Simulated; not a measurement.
# 6 CH4 in a periodic box: molecular dynamics

The plan is to see how the packed molecules move, order and perhaps react. The start is relaxed first. Runs: 70 steps of 0.5 fs under a Langevin thermostat at 500 K; 90 steps of 0.5 fs under a Langevin thermostat at 500 K. The molecules were packed at random to 0.423 g/cm³.

Program: an electronic-structure code. Level of theory: DFT r2SCAN+D3(BJ), plane waves, PAW, scalar-relativistic, no spin polarisation. These are calculated values, not measurements.

## 1. The structure to begin with

The cell holds 30 atoms (C6H24): a = 7.230 Å, b = 7.230 Å, c = 7.230 Å, α = 90.00°, β = 90.00°, γ = 90.00°.

The coordinates stand in the first input below.

## 2. Preparing the start

input.yaml

```yaml
accuracy: low
crystal:
  lattice:
    - [7.230427, 0.0, 0.0]
    - [0.0, 7.230427, 0.0]
    - [0.0, 0.0, 7.230427]
  atoms:
    - { symbol: C, position: [0.3126388, 0.2546668, 0.0076155] }
    - { symbol: H, position: [0.1783263, 0.2018878, 0.0510508] }
    - { symbol: H, position: [0.3122861, 0.2762608, -0.1415344] }
    - { symbol: H, position: [0.4198178, 0.1550537, 0.043699] }
    - { symbol: H, position: [0.3401252, 0.3854649, 0.0772466] }
    - { symbol: C, position: [0.4181423, 0.51472, 0.3653991] }
    - { symbol: H, position: [0.4044469, 0.3834022, 0.2927342] }
    - { symbol: H, position: [0.3557793, 0.6244482, 0.283042] }
    - { symbol: H, position: [0.5641383, 0.545074, 0.3872144] }
    - { symbol: H, position: [0.3482047, 0.5059555, 0.4986059] }
    - { symbol: C, position: [0.532535, 0.0800028, 0.5009087] }
    - { symbol: H, position: [0.6116874, 0.1724301, 0.5898142] }
    - { symbol: H, position: [0.4527227, -0.0154031, 0.585996] }
    - { symbol: H, position: [0.6267997, 0.0020146, 0.412908] }
    - { symbol: H, position: [0.4389301, 0.1609693, 0.4149165] }
    - { symbol: C, position: [0.855548, 0.7014262, 0.6380053] }
    - { symbol: H, position: [0.7228939, 0.7647126, 0.6713195] }
    - { symbol: H, position: [0.9636516, 0.8063584, 0.6418743] }
    - { symbol: H, position: [0.8491422, 0.6409615, 0.50011] }
    - { symbol: H, position: [0.8865044, 0.5936722, 0.7387173] }
    - { symbol: C, position: [0.9352852, 0.8448386, 0.2088254] }
    - { symbol: H, position: [1.0259746, 0.8921459, 0.3195031] }
    - { symbol: H, position: [0.8294361, 0.7540455, 0.2659631] }
    - { symbol: H, position: [1.0161429, 0.7694837, 0.1063764] }
    - { symbol: H, position: [0.869587, 0.9636792, 0.1434589] }
    - { symbol: C, position: [0.0308641, 0.2858972, 0.5720996] }
    - { symbol: H, position: [-0.0575072, 0.2836781, 0.6941558] }
    - { symbol: H, position: [-0.0240703, 0.3843465, 0.4720894] }
    - { symbol: H, position: [0.0347405, 0.1484638, 0.5103812] }
    - { symbol: H, position: [0.1702933, 0.3271002, 0.6117721] }
basis:
  ecutwfc: 500.0
kpoints:
  mp_grid: { grid: [1, 1, 1] }
hamiltonian:
  xc: r2scan
  dispersion: d3bj
scf:
  occupations: { method: fermi_dirac, width: 0.02 }
  lower_state_search: "off"
relax:
  f_tol: 0.3
  max_steps: 15
  adjacent_minimum: "off"
```

Command:

```console
dft run input.yaml --threads 1 --pin off --max-ram 3072MiB --backend cpu --events-out ev --progress --plain --runs-dir out
```

What it wrote (excerpt; [...] marks lines left out):

```text
Warning: the engine holds no damping parameters fitted to this dispersion correction and functional, so the run takes those fitted to r2scan beside the three-body term, which d3bj leaves out (hamiltonian.dispersion, under Limitations)
settings of this run that can trade accuracy for cost: accuracy: low. Do not mix this run's numbers with those of runs without the same settings; the input reference describes each key
Warning: RAYON_NUM_THREADS=1 ignored (pool sized by the plan → 1); use --threads N
[...]
Pseudopotentials: kind: paw
Pseudopotential: C, paw, valence charge 4, recommended cutoff 500 eV (meta_gga), C.paw
Pseudopotential: H, paw, valence charge 1, recommended cutoff 500 eV (meta_gga), H.paw
Functional definition: r2SCAN
[...]
Crystal: 30 atoms, lattice volume = 378.000 Å³
[...]
Bands: 54, of which v1, the nominal top of the filled ones, is band 24 counted from 1 (23 counted from 0)
Symmetry: 1 space group operations
Space group: P1 (ITA 1), of the structure as read, at distance tolerance 7.2e-5 Å
k-points: 1
[...]
SCF iter   1: F=-1900.066550 eV  HF=-1900.755713 eV  |F-HF|=6.89e-1  |Δ(HF+E_count)|=         —  Δρ=3.41e-3  dr2=4.29e-2  dr2_τ=1.58e0  ethr=1.77e-3  ⟨swp⟩=6.0  Hψ=274  notcnv=0  defer=16
[...]
relax step   1: F+E_penalty+E_count = -1900.09252719 eV  Δ(F+E_penalty+E_count) = +0.000e0 eV  max|allowed force component| = 5.165e-1 eV/Å  Δτ_max = 0.0000 Å  (6 SCF iters, dr2 threshold 1.00e-4 eV, accepted)
[...]
relax step   2: F+E_penalty+E_count = -1900.36331503 eV  Δ(F+E_penalty+E_count) = -2.708e-1 eV  max|allowed force component| = 1.678e-1 eV/Å  Δτ_max = 0.1949 Å  (8 SCF iters, accepted)
[...]
SCF iter   6: F=-1900.517915 eV  HF=-1900.517910 eV  |F-HF|=4.98e-6  |Δ(HF+E_count)|=   2.53e-4  Δρ=1.83e-5  dr2=1.92e-6  dr2_τ=1.18e-7  ethr=4.94e-8  ⟨swp⟩=2.0  Hψ=54  notcnv=0
```

## 3. The log goes on: start relaxed

Output, continued:

```text
SCF iter   7: F=-1900.517915 eV  HF=-1900.517915 eV  |F-HF|=6.29e-7  |Δ(HF+E_count)|=   4.94e-6  Δρ=5.81e-6  dr2=1.34e-7  dr2_τ=5.74e-9  ethr=4.00e-9  ⟨swp⟩=2.0  Hψ=47  notcnv=0
SCF iter   8: F=-1900.517915 eV  HF=-1900.517915 eV  |F-HF|=2.08e-8  |Δ(HF+E_count)|=   6.52e-7  Δρ=2.29e-6  dr2=2.34e-8  dr2_τ=2.47e-9  ethr=2.08e-10  ⟨swp⟩=5.0  Hψ=119  notcnv=0
SCF 3 converged in 8 iterations: F = -1900.517915 eV  dr2 = 2.34e-8
relax step   3: F+E_penalty+E_count = -1900.51791527 eV  Δ(F+E_penalty+E_count) = -1.546e-1 eV  max|allowed force component| = 4.541e-1 eV/Å  Δτ_max = 0.1954 Å  (8 SCF iters, accepted)
iter 1 solved again at ethr=1.86e-3 eV; its pass at ethr=3.10e-3 eV (dr2=8.91e-1 eV) is discarded
SCF iter   1: F=-1900.452621 eV  HF=-1900.655550 eV  |F-HF|=2.03e-1  |Δ(HF+E_count)|=         —  Δρ=2.25e-2  dr2=9.18e-1  dr2_τ=5.28e-1  ethr=1.86e-3  ⟨swp⟩=1.0  Hψ=165  notcnv=0
automatic band count: iteration 1 solves 28 bands in place of 54: the levels show a gap, and the empty bands left out lie too high to hold charge; the band table lists the bands solved (type scf.n_extra_bands for more)
preconditioner: auto → Resta (q_TF=auto, 1.934 Å⁻¹)  ε∞=2.1  [insulator: Δε(μ)=7.876 eV  Ē_g=12.394 eV  σ=0.020 eV  W_gap=1.00  n_scr=32 (ndim 8)  ℏωp=13.2 eV  f_vac=0.299  D(μ)=0.00/eV (n_scr^D=0)  ε∞_Penn≈2.1]
SCF iter   2: F=-1900.595389 eV  HF=-1900.595604 eV  |F-HF|=2.14e-4  |Δ(HF+E_count)|=   5.99e-2  Δρ=1.11e-2  dr2=1.96e-1  dr2_τ=1.02e-2  ethr=1.86e-3  ⟨swp⟩=4.0  Hψ=61  notcnv=0
SCF iter   3: F=-1900.619287 eV  HF=-1900.618565 eV  |F-HF|=7.22e-4  |Δ(HF+E_count)|=   2.30e-2  Δρ=8.69e-4  dr2=1.82e-3  dr2_τ=1.53e-4  ethr=4.08e-4  ⟨swp⟩=4.0  Hψ=59  notcnv=0
SCF iter   4: F=-1900.619817 eV  HF=-1900.619798 eV  |F-HF|=1.90e-5  |Δ(HF+E_count)|=   1.23e-3  Δρ=2.36e-4  dr2=2.25e-4  dr2_τ=3.43e-5  ethr=3.79e-6  ⟨swp⟩=2.0  Hψ=60  notcnv=0
SCF iter   5: F=-1900.619885 eV  HF=-1900.619852 eV  |F-HF|=3.33e-5  |Δ(HF+E_count)|=   5.34e-5  Δρ=5.83e-5  dr2=1.82e-5  dr2_τ=1.03e-6  ethr=4.70e-7  ⟨swp⟩=2.0  Hψ=57  notcnv=0
SCF iter   6: F=-1900.620097 eV  HF=-1900.620093 eV  |F-HF|=4.13e-6  |Δ(HF+E_count)|=   2.41e-4  Δρ=1.69e-5  dr2=1.97e-6  dr2_τ=1.22e-7  ethr=3.79e-8  ⟨swp⟩=2.0  Hψ=52  notcnv=0
SCF iter   7: F=-1900.620098 eV  HF=-1900.620097 eV  |F-HF|=4.58e-7  |Δ(HF+E_count)|=   4.31e-6  Δρ=5.06e-6  dr2=1.09e-7  dr2_τ=4.57e-9  ethr=4.11e-9  ⟨swp⟩=3.0  Hψ=52  notcnv=0
SCF iter   8: F=-1900.620098 eV  HF=-1900.620098 eV  |F-HF|=1.86e-8  |Δ(HF+E_count)|=   4.74e-7  Δρ=1.54e-6  dr2=1.17e-8  dr2_τ=1.02e-9  ethr=2.08e-10  ⟨swp⟩=5.0  Hψ=117  notcnv=0
SCF 4 converged in 8 iterations: F = -1900.620098 eV  dr2 = 1.17e-8
relax step   4: F+E_penalty+E_count = -1900.62009764 eV  Δ(F+E_penalty+E_count) = -1.022e-1 eV  max|allowed force component| = 2.325e-1 eV/Å  Δτ_max = 0.2000 Å  (8 SCF iters, accepted)
iter 1 solved again at ethr=2.33e-11 eV; its pass at ethr=3.10e-3 eV (dr2=1.12e-8 eV) is discarded
SCF iter   1: F=-1900.620098 eV  HF=-1900.620098 eV  |F-HF|=1.85e-8  |Δ(HF+E_count)|=         —  Δρ=1.55e-6  dr2=1.17e-8  dr2_τ=1.03e-9  ethr=2.33e-11  ⟨swp⟩=1.0  Hψ=264  notcnv=0  defer=26
preconditioner: auto → Resta (q_TF=auto, 1.934 Å⁻¹)  ε∞=1.7  [insulator: Δε(μ)=8.085 eV  Ē_g=15.553 eV  σ=0.020 eV  W_gap=1.00  n_scr=32 (ndim 8)  ℏωp=13.2 eV  f_vac=0.302  D(μ)=0.00/eV (n_scr^D=0)  ε∞_Penn≈1.7]
SCF iter   2: F=-1900.620098 eV  HF=-1900.620098 eV  |F-HF|=1.09e-8  |Δ(HF+E_count)|=   1.21e-8  Δρ=4.00e-7  dr2=1.42e-9  dr2_τ=1.85e-10  ethr=2.33e-11  ⟨swp⟩=3.0  Hψ=106  notcnv=0
SCF 5 converged in 2 iterations: F = -1900.620098 eV  dr2 = 1.42e-9
SCF converged after 2 iterations
Free energy (F): -1900.620098 eV
Harris-Foulkes:  -1900.620098 eV  (|F-HF|=1.09e-8)
Internal energy: -1900.620098 eV  (E = F + TS)
E sigma→0 (E₀):  -1900.620098 eV
Fermi energy:    -2.669696 eV
--- Per-component energies (eV) ---
  E_band       = -449.713596
  E_kinetic    = 882.601668
  E_local      = -2432.941175  (includes V_loc(G=0)·N_el)
  E_nonlocal   = 202.219133
  E_hartree    = 811.142288
  E_xc         = -503.162502
  E_vxc        = -706.210948  (∫ρ·V_xc dr)
  E_paw        = -620.414613  (= ΣΔE_a)
  E_vpaw       = -60.335857  (= ΣTr[D̂ρ^β])
  E_aug_tail   = -0.011391  (compensation charges beyond the density's cutoff)
  E_vtau       = 42.680796  (kinetic-family band-sum trace: ∫τ·v_τ [+ j·A + Jᵃ·Aᵃ] dr)
  E_ewald      = -239.512173
  E_disp       = -0.392690  (pairwise vdW)
  E_core_change = -0.148642  (= ΣΔE_core)
  E_smearing   = -0.000000  (= −TS)
  E_closure    = 0.000000  (closes the sum)
  Σ components = -1900.620098   (vs F -1900.620098, Δ=0.00e0)
--- Forces (eV/Å), atoms counted from 1 ---
  atom   1  C      0.12706964    -0.01199690    -0.09340341
  atom   2  H      0.05766066     0.00707706    -0.03866809
  atom   3  H     -0.02265130    -0.02628950     0.23246729
  atom   4  H     -0.15933672     0.13410530    -0.09629075
  atom   5  H     -0.00360479    -0.14046356    -0.04442761
  atom   6  C     -0.00003835     0.00632747     0.01652561
  atom   7  H     -0.02908551     0.00703875     0.00574510
  atom   8  H      0.04998804    -0.01196994     0.05300626
  atom   9  H     -0.09440727     0.03604953     0.00488324
  atom  10  H      0.05437497     0.05049452    -0.05476287
  atom  11  C      0.02569973     0.09838939     0.03591813
  atom  12  H     -0.08832590    -0.13851394    -0.08487693
  atom  13  H      0.04104701     0.02524228    -0.01588684
  atom  14  H     -0.03214813     0.02113418     0.04435159
  atom  15  H      0.03699344    -0.03560906     0.02221312
  atom  16  C     -0.00928039     0.05705303     0.00814460
  atom  17  H      0.02785219    -0.00396336     0.03608559
  atom  18  H     -0.01149256    -0.00293616     0.05011728
  atom  19  H     -0.00984573    -0.02786751    -0.04554513
  atom  20  H      0.01030634    -0.01969351     0.06321289
  atom  21  C      0.06074510    -0.02843884     0.05151378
  atom  22  H     -0.05006175    -0.03154368    -0.09671635
  atom  23  H      0.02879977     0.01293642    -0.03089403
  atom  24  H     -0.01848634     0.04598019     0.02299053
  atom  25  H      0.01505909     0.00811384    -0.01122216
  atom  26  C      0.09143021    -0.00142398    -0.08549020
  atom  27  H     -0.00391276    -0.02150649    -0.02424920
  atom  28  H      0.02307724    -0.09361051     0.06614138
  atom  29  H     -0.01917646     0.12895647     0.04745379
  atom  30  H     -0.09823019    -0.04300415    -0.03838519
  max |Σ_I F_I| component: 6.73e-5 eV/Å
--- Relaxed structure (4 steps of the walk, 4 accepted, 0 SCFs on fresh bases) ---
  F+E_penalty+E_count = -1900.62009764 eV   max|allowed force component| = 2.325e-1 eV/Å
  atoms:
    - { symbol: C, position: [0.31589187777305205, 0.23649676675884734, -0.010304255311363574] }
    - { symbol: H, position: [0.18277626634115915, 0.19387915536609074, 0.04609157509580148] }
    - { symbol: H, position: [0.31742132841786125, 0.21519650713668126, -0.15990327281679625] }
    - { symbol: H, position: [0.42619868405926875, 0.15471055125149272, 0.0536328376006751] }
    - { symbol: H, position: [0.3380149237815262, 0.382833677117243, 0.019138535023659756] }
    - { symbol: C, position: [0.4209035565034311, 0.5630560812504947, 0.380145961763611] }
    - { symbol: H, position: [0.38464348145552524, 0.4276649608230973, 0.3266679524214592] }
    - { symbol: H, position: [0.3605777480135603, 0.6692974293152453, 0.291965405085839] }
    - { symbol: H, position: [0.5709633548091101, 0.5765826726333213, 0.3823331831624005] }
    - { symbol: H, position: [0.3669041667114039, 0.5768802699391099, 0.5201861238243299] }
    - { symbol: C, position: [0.5306881540887466, 0.0582046446563158, 0.5082421776782083] }
    - { symbol: H, position: [0.5932399270972333, 0.17164608239616802, 0.586092922681739] }
    - { symbol: H, position: [0.4645755058207834, -0.038151624315271256, 0.6031219338686296] }
    - { symbol: H, position: [0.637508335532324, -0.013347455653424902, 0.4299397056136015] }
    - { symbol: H, position: [0.42716958863575966, 0.11346451187485614, 0.4137518465554347] }
    - { symbol: C, position: [0.8534259584172845, 0.7057879631509235, 0.6835345101502976] }
    - { symbol: H, position: [0.7229189189132103, 0.7736067677259478, 0.7143658949110333] }
    - { symbol: H, position: [0.9644169207068878, 0.8075207528725242, 0.6858541509456467] }
    - { symbol: H, position: [0.845993255150258, 0.6441021581916528, 0.5471437855190554] }
    - { symbol: H, position: [0.8805126220850658, 0.5982850789086518, 0.7845961545199802] }
    - { symbol: C, position: [0.9433393856624627, 0.8528831367497611, 0.18032127734878128] }
    - { symbol: H, position: [1.0219571250938049, 0.8869431833057452, 0.30429829290623056] }
    - { symbol: H, position: [0.8312949028436863, 0.7590259656403034, 0.21670485058136843] }
    - { symbol: H, position: [1.033714174459749, 0.7867566825155272, 0.0797975097078816] }
    - { symbol: H, position: [0.885362473873681, 0.9784547811271012, 0.12128304824665216] }
    - { symbol: C, position: [0.02071482393833992, 0.2649188171738502, 0.5511060262959762] }
    - { symbol: H, position: [-0.07001923410803552, 0.26344444886337126, 0.6710497985889063] }
    - { symbol: H, position: [-0.043830865766884476, 0.3433523236860412, 0.43962808708571594] }
    - { symbol: H, position: [0.04678483138858309, 0.1236999248774786, 0.5050293084702616] }
    - { symbol: H, position: [0.15100470830116225, 0.3305609846608533, 0.5884525724749838] }
settings of this run that can trade accuracy for cost: accuracy: low. Do not mix this run's numbers with those of runs without the same settings; the input reference describes each key
```

It took 61 s on 1 thread of Arm Neoverse V2, shared host; peak memory 0.66 GiB.

Step by step:

| step | energy from step 1 (eV/cell) | largest force component (eV/Å) |
| --- | --- | --- |
| 1 | 0.0000 | 0.5165 |
| 2 | -0.2708 | 0.1678 |
| 3 | -0.4254 | 0.4541 |
| 4 | -0.5276 | 0.2325 |

Step 1 is the start.

The atom that moved most is H10, by 0.55 Å.

## 4. Run 1

70 steps of 0.5 fs under a Langevin thermostat at 500 K, from the relaxed start.

input.yaml

```yaml
accuracy: low
crystal:
  lattice:
    - [7.230427, 0.0, 0.0]
    - [0.0, 7.230427, 0.0]
    - [0.0, 0.0, 7.230427]
  atoms:
    - { symbol: C, position: [0.31589188, 0.23649677, -0.01030426] }
    - { symbol: H, position: [0.18277627, 0.19387916, 0.04609158] }
    - { symbol: H, position: [0.31742133, 0.21519651, -0.15990327] }
    - { symbol: H, position: [0.42619868, 0.15471055, 0.05363284] }
    - { symbol: H, position: [0.33801492, 0.38283368, 0.01913854] }
    - { symbol: C, position: [0.42090356, 0.56305608, 0.38014596] }
    - { symbol: H, position: [0.38464348, 0.42766496, 0.32666795] }
    - { symbol: H, position: [0.36057775, 0.66929743, 0.29196541] }
    - { symbol: H, position: [0.57096335, 0.57658267, 0.38233318] }
    - { symbol: H, position: [0.36690417, 0.57688027, 0.52018612] }
    - { symbol: C, position: [0.53068815, 0.05820464, 0.50824218] }
    - { symbol: H, position: [0.59323993, 0.17164608, 0.58609292] }
    - { symbol: H, position: [0.46457551, -0.03815162, 0.60312193] }
    - { symbol: H, position: [0.63750834, -0.01334746, 0.42993971] }
    - { symbol: H, position: [0.42716959, 0.11346451, 0.41375185] }
    - { symbol: C, position: [0.85342596, 0.70578796, 0.68353451] }
    - { symbol: H, position: [0.72291892, 0.77360677, 0.71436589] }
    - { symbol: H, position: [0.96441692, 0.80752075, 0.68585415] }
    - { symbol: H, position: [0.84599326, 0.64410216, 0.54714379] }
    - { symbol: H, position: [0.88051262, 0.59828508, 0.78459615] }
    - { symbol: C, position: [0.94333939, 0.85288314, 0.18032128] }
    - { symbol: H, position: [1.02195713, 0.88694318, 0.30429829] }
    - { symbol: H, position: [0.8312949, 0.75902597, 0.21670485] }
    - { symbol: H, position: [1.03371417, 0.78675668, 0.07979751] }
    - { symbol: H, position: [0.88536247, 0.97845478, 0.12128305] }
    - { symbol: C, position: [0.02071482, 0.26491882, 0.55110603] }
    - { symbol: H, position: [-0.07001923, 0.26344445, 0.6710498] }
    - { symbol: H, position: [-0.04383087, 0.34335232, 0.43962809] }
    - { symbol: H, position: [0.04678483, 0.12369992, 0.50502931] }
    - { symbol: H, position: [0.15100471, 0.33056098, 0.58845257] }
basis:
  ecutwfc: 500.0
kpoints:
  mp_grid: { grid: [1, 1, 1] }
hamiltonian:
  xc: r2scan
  dispersion: d3bj
scf:
  occupations: { method: fermi_dirac, width: 0.02 }
  lower_state_search: "off"
md:
  timestep: 0.5
  n_steps: 70
  ensemble: nvt_langevin
  temperature: 500.0
  initial_velocities: maxwell_boltzmann
  seed: 558171
  friction: 0.02
```

Command:

```console
dft run input.yaml --threads 1 --pin off --max-ram 3072MiB --backend cpu --events-out ev --progress --plain --runs-dir out
```

What it wrote (excerpt; [...] marks lines left out):

```text
Warning: md: disabling space-group detection — thermal motion breaks the input geometry's symmetry, so no spatial operation reduces the k-mesh or symmetrises the density; time reversal is kept, so that k and −k are solved as one point where they differ and the mesh holds both, and exact [...]
Warning: the engine holds no damping parameters fitted to this dispersion correction and functional, so the run takes those fitted to r2scan beside the three-body term, which d3bj leaves out (hamiltonian.dispersion, under Limitations)
settings of this run that can trade accuracy for cost: accuracy: low. Do not mix this run's numbers with those of runs without the same settings; the input reference describes each key
[...]
Warning: RAYON_NUM_THREADS=1 ignored (pool sized by the plan → 1); use --threads N
[...]
Bands: 54, of which v1, the nominal top of the filled ones, is band 24 counted from 1 (23 counted from 0)
Symmetry: 1 space group operations
k-points: 1
[...]
SCF iter   1: F=-1900.597498 eV  HF=-1901.288125 eV  |F-HF|=6.91e-1  |Δ(HF+E_count)|=         —  Δρ=3.30e-3  dr2=3.45e-2  dr2_τ=1.56e0  ethr=1.77e-3  ⟨swp⟩=7.0  Hψ=305  notcnv=0  defer=12
[...]
md step     0: t =     0.00 fs  T =   483.3 K  F+E_penalty+E_count = -1900.62009765 eV  E_kin = 1.874270 eV  (10 SCF iters)
[...]
md step     1: t =     0.50 fs  T =   472.5 K  F+E_penalty+E_count = -1900.56174806 eV  E_kin = 1.832196 eV  (7 SCF iters)
[...]
SCF iter   1: F=-1900.418881 eV  HF=-1900.427721 eV  |F-HF|=8.84e-3  |Δ(HF+E_count)|=         —  Δρ=3.02e-3  dr2=1.94e-2  dr2_τ=4.00e-3  ethr=3.65e-5  ⟨swp⟩=2.0  Hψ=189  notcnv=0
[...]
```

## 5. The log goes on: dynamics from the start

The log, continued (excerpt; [...] marks lines left out):

```text
[...]
md step     2: t =     1.00 fs  T =   431.3 K  F+E_penalty+E_count = -1900.42445499 eV  E_kin = 1.672346 eV  (7 SCF iters)
[...]
md step    17: t =     8.50 fs  T =   250.9 K  F+E_penalty+E_count = -1899.69581795 eV  E_kin = 0.973082 eV  (5 SCF iters)
[...]
md step    32: t =    16.00 fs  T =   333.6 K  F+E_penalty+E_count = -1899.97448607 eV  E_kin = 1.293673 eV  (5 SCF iters)
[...]
  atom   6  C      0.16830192    -1.56139697    -4.61373417
  atom   7  H      0.53979266     0.79842618     0.44485645
  atom   8  H      0.86402266    -0.04954332     0.15728407
[...]
--- MD trajectory: 70 steps, t = 0.0 → 35.0 fs ---
  final state: T = 323.3 K   F+E_penalty+E_count = -1899.63931599 eV   E_kin = 1.253635 eV
settings of this run that can trade accuracy for cost: accuracy: low. Do not mix this run's numbers with those of runs without the same settings; the input reference describes each key
```

Run time: 12 min. Hardware: 1 thread of Arm Neoverse V2, shared host; peak memory 0.68 GiB.

(Continued in part 2 of 3.)
